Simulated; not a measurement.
**CH3FISi (SMILES C[Si](F)I): U-revPBE/def2-SVP (core potential)**

Aim: the energy change on altering one bond length of CH3FISi at U-revPBE/def2-SVP (core potential), from 2 runs. 

Program for the calculation: unnamed code.

74 further runs of the same task are left out: 74 set aside as unsound or not needed. Runs told in other sessions of the task aren't counted.

## (1) The system as given

The species is CH3FISi (7 atoms), meant as a doublet with charge 0. SMILES: `C[Si](F)I`. Geometry: relaxed at PBE0-D4/def2-TZVP.

Bond lengths: C1–Si2 1.865 Å, Si2–F3 1.603 Å, Si2–I4 2.449 Å, C1–H5 1.091 Å, C1–H6 1.094 Å, C1–H7 1.092 Å. Angles: C1–Si2–F3 107.6°, C1–Si2–I4 110.7°, F3–Si2–I4 108.1°, Si2–C1–H5 110.2°, Si2–C1–H6 109.4°, Si2–C1–H7 109.9°, H5–C1–H6 109.1°, H5–C1–H7 109.2°, H6–C1–H7 109.0°.

## (2) A single-point energy at U-revPBE/def2-SVP (core potential)

run.yaml

```yaml
crystal:
  periodic: [false, false, false]
  atoms:
    - {symbol: C, position_ang: [0.099900, 0.868100, -0.070100]}
    - {symbol: Si, position_ang: [0.348000, -0.951000, -0.395700]}
    - {symbol: F, position_ang: [1.256700, -1.535600, 0.788400]}
    - {symbol: I, position_ang: [-1.794600, -2.136900, -0.365700]}
    - {symbol: H, position_ang: [-0.550900, 1.302300, -0.830400]}
    - {symbol: H, position_ang: [-0.360500, 1.001300, 0.912800]}
    - {symbol: H, position_ang: [1.062800, 1.383900, -0.084900]}
basis:
  gaussian:
    orbitals: def2-SVP
magnetization:
  spin_polarized: true
  initial_magnetization: 1
hamiltonian:
  xc: {name: revPBE}
accuracy: high
output:
  orbitals: {seedname: orbitals}
```

Started as:

```
$ dft run run.yaml --threads 1 --pin off --max-ram 2610MiB --events-out events.jsonl --progress --plain --runs-dir runs
```

Log:

```text
Warning: RAYON_NUM_THREADS=1 ignored (pool sized by the plan → 1); use --threads N
Functional definition: revPBE
  name "revPBE"
  parameter kappa = 1.245
  parameter beta = 0.06672455060314922
  exchange = pbe_x(kappa = kappa, mu = beta*pi^2/3)
  correlation = pbe_c(beta = beta)
1976 factors; integrals over basis functions are off by at most 3.8e-9 eV
mean field evaluation 1: about -19767.9276 eV, gradient 4.1e1 eV
mean field evaluation 2: about -19750.7892 eV, gradient 6.9e1 eV
mean field evaluation 4: about -19775.4606 eV, gradient 6.6e0 eV
mean field evaluation 8: about -19775.6369 eV, gradient 1.9e-1 eV
mean field evaluation 16: about -19775.6372 eV, gradient 5.3e-5 eV
mean field -19775.63720436 eV, -726.7412628519 hartree, gradient 6.8e-8 eV, S^2 0.751738; 0 other end points of the search recorded, 0 dependent functions left out
reference -19775.63720809 eV, -726.7412629891 hartree; 29, 28 occupied and 58, 59 virtual orbitals, 1976 factors
Total energy: -19775.63720809 eV, -726.7412629891 hartree
```

Run time: 11 s. Hardware: 1 thread of Arm Neoverse V2, shared host; peak memory 0.29 GiB.

## (3) The distorted shape, same level

run.yaml

```yaml
crystal:
  periodic: [false, false, false]
  atoms:
    - {symbol: C, position_ang: [-0.197820, 3.051023, 0.320621]}
    - {symbol: Si, position_ang: [0.348000, -0.951000, -0.395700]}
    - {symbol: F, position_ang: [1.256700, -1.535600, 0.788400]}
    - {symbol: I, position_ang: [-1.794600, -2.136900, -0.365700]}
    - {symbol: H, position_ang: [-0.848620, 3.485223, -0.439679]}
    - {symbol: H, position_ang: [-0.658220, 3.184223, 1.303521]}
    - {symbol: H, position_ang: [0.765080, 3.566823, 0.305821]}
basis:
  gaussian:
    orbitals: def2-SVP
magnetization:
  spin_polarized: true
  initial_magnetization: 1
hamiltonian:
  xc: {name: revPBE}
accuracy: high
output:
  orbitals: {seedname: orbitals}
```

Started as:

```
$ dft run run.yaml --threads 1 --pin off --max-ram 2610MiB --events-out events.jsonl --progress --plain --runs-dir runs
```

Log:

```text
Warning: RAYON_NUM_THREADS=1 ignored (pool sized by the plan → 1); use --threads N
[... 6 set-up lines as earlier in the session ...]
1861 factors; integrals over basis functions are off by at most 1.0e-8 eV
mean field evaluation 1: about -19755.0265 eV, gradient 4.8e1 eV
mean field evaluation 2: about -19532.1700 eV, gradient 9.4e1 eV
mean field evaluation 4: about -19762.4068 eV, gradient 3.3e1 eV
mean field evaluation 8: about -19773.3213 eV, gradient 9.9e-1 eV
mean field evaluation 16: about -19773.3241 eV, gradient 1.4e-3 eV
mean field evaluation 32: about -19773.3241 eV, gradient 4.2e-8 eV
mean field -19773.32409765 eV, -726.6562577481 hartree, gradient 4.2e-8 eV, S^2 0.753418; 2 other end points of the search recorded, 0 dependent functions left out
reference -19773.32410193 eV, -726.6562579055 hartree; 29, 28 occupied and 58, 59 virtual orbitals, 1861 factors
Total energy: -19773.32410193 eV, -726.6562579055 hartree
```

It took 12 s on 1 thread of Arm Neoverse V2, shared host; peak memory 0.27 GiB.

## (4) Outcome

Level: U-revPBE/def2-SVP (core potential).

```
                                                          quantity          value
                                         first shape: total energy  -726.74126 Eh
                   first shape: HOMO energy (highest over α and β)       -5.07 eV
                    first shape: LUMO energy (lowest over α and β)       -3.47 eV
                                                 first shape: ⟨S²⟩          0.752
                                     distorted shape: total energy  -726.65626 Eh
               distorted shape: HOMO energy (highest over α and β)       -5.95 eV
                distorted shape: LUMO energy (lowest over α and β)       -3.51 eV
                                             distorted shape: ⟨S²⟩          0.753
energy change with the C1–Si2 bond stretched from 1.865 to 4.102 Å       2.313 eV
```

With the C1–Si2 bond stretched from 1.865 to 4.102 Å the energy rises by 2.31 eV (223 kJ/mol). The first shape isn't relaxed at this level, so the change isn't measured from a minimum.
